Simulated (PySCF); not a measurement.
# HF/cc-pVDZ (density fitting with cc-pvtz-jkfit) run of C3H8B− (SMILES [BH3-]/C=C/C)

What is the vertical singlet–triplet gap of C3H8B− at HF/cc-pVDZ (density fitting with cc-pvtz-jkfit)? 

The calculation is run with PySCF 2.14.0.

2 further runs of the same task are left out: 2 set aside as unsound or not needed.

### Step 1. The system as given

The species is C3H8B− (12 atoms), meant as a singlet with charge -1. SMILES: `[BH3-]/C=C/C`. The coordinates come from a GFN2-xTB relaxation.

Bond lengths: B1–C2 1.622 Å, C2–C3 1.325 Å, C3–C4 1.517 Å, B1–H5 1.227 Å, B1–H6 1.226 Å, B1–H7 1.226 Å, C2–H8 1.097 Å, C3–H9 1.085 Å, C4–H10 1.094 Å, C4–H11 1.092 Å, C4–H12 1.095 Å. Some angles: B1–C2–C3 127.1°, C2–C3–C4 125.6°, B1–C2–H8 117.7°, C3–C2–H8 115.2°, C2–B1–H5 110.4°, C2–B1–H6 109.8°, C2–B1–H7 110.0°, C2–C3–H9 119.6°, C4–C3–H9 114.7°, C3–C4–H10 111.2°.

### Step 2. The energy at HF/cc-pVDZ (density fitting with cc-pvtz-jkfit)

Input file job.py:

```python
from pyscf import gto, scf

mol = gto.M(
    atom='''
B     -2.727385     2.757129     0.091104
C     -1.145854     0.160135    -0.292454
C      1.253342    -0.248159     0.299654
C      2.673792    -2.707637    -0.090877
H     -4.904935     2.494420    -0.663558
H     -2.771605     3.325162     2.337175
H     -1.721824     4.478122    -1.091449
H     -2.134389    -1.456525    -1.134119
H      2.362743     1.260353     1.136047
H      1.758390    -4.268457     0.910583
H      4.616223    -2.570991     0.590993
H      2.741501    -3.223570    -2.093080
''',
    basis='cc-pvdz',
    max_memory=1860,
    charge=-1,
    unit='bohr',
    verbose=3,
)

myscf = scf.RHF(mol)
myscf = myscf.density_fit(auxbasis='cc-pvtz-jkfit')
myscf.conv_tol = 1e-10
myscf.kernel()
if not myscf.converged:
    myscf = myscf.newton().run(myscf.mo_coeff, myscf.mo_occ)

energy = myscf.e_tot
print('Final energy', energy)
```

Started as:

```console
$ OMP_NUM_THREADS=1 python job.py
```

Log:

```text
converged SCF energy = -142.905747256438
Final energy -142.9057472564376
```

Run time: 1.5 s. Hardware: 1 thread of Arm Neoverse V1, shared host; peak memory 0.14 GiB.

### Step 3. The triplet

Input file run.py:

```python
from pyscf import gto, scf

system = gto.Mole()
system.atom = [
    ('B', (-1.443270, 1.459010, 0.048210)),
    ('C', (-0.606360, 0.084740, -0.154760)),
    ('C', (0.663240, -0.131320, 0.158570)),
    ('C', (1.414910, -1.432820, -0.048090)),
    ('H', (-2.595580, 1.319990, -0.351140)),
    ('H', (-1.466670, 1.759600, 1.236780)),
    ('H', (-0.911150, 2.369720, -0.577570)),
    ('H', (-1.129470, -0.770760, -0.600150)),
    ('H', (1.250310, 0.666950, 0.601170)),
    ('H', (0.930500, -2.258770, 0.481860)),
    ('H', (2.442800, -1.360510, 0.312740)),
    ('H', (1.450740, -1.705840, -1.107610)),
]
system.verbose = 3
system.basis = 'cc-pvdz'
system.charge = -1
system.spin = 2
system.max_memory = 1860
system.build()

hf = scf.UHF(system)
hf = hf.density_fit(auxbasis='cc-pvtz-jkfit')
hf.conv_tol = 1e-10
hf.kernel()
if not hf.converged:
    hf = hf.newton().run(hf.mo_coeff, hf.mo_occ)

e_final = hf.e_tot
print('Final energy', e_final)
```

Started as:

```console
$ OMP_NUM_THREADS=1 python run.py
```

Log:

```text
WARN: HOMO 0.0497294732131803 >= LUMO -0.234950013342445

converged SCF energy = -142.783348163  <S^2> = 2.0224535  2S+1 = 3.0149318
Final energy -142.78334816299957
```

It took 2.7 s on 1 thread of Arm Neoverse V1, shared host; peak memory 0.15 GiB.

### Step 4. What came out

Level: HF/cc-pVDZ (density fitting with cc-pvtz-jkfit).

| quantity | value |
| --- | --- |
| singlet: total energy | -142.90575 Eh |
| singlet: HOMO energy | -3.65 eV |
| singlet: LUMO energy | 8.99 eV |
| singlet: HOMO–LUMO gap (to an unbound level, set by the basis) | 12.64 eV |
| triplet: total energy | -142.78335 Eh |
| triplet: HOMO energy (highest over α and β) | -0.46 eV |
| triplet: LUMO energy (lowest over α and β) | 6.87 eV |
| triplet: ⟨S²⟩ | 2.022 |
| vertical energy of the triplet above the singlet | 3.331 eV |

**Reading.** At this shape the triplet lies 3.33 eV (321 kJ/mol) above the singlet. Mulliken charges (singlet) run from -0.27 on H5 to +0.08 on B1. Mulliken charges (triplet) run from -0.26 on H5 to +0.09 on B1; they depend strongly on the basis.
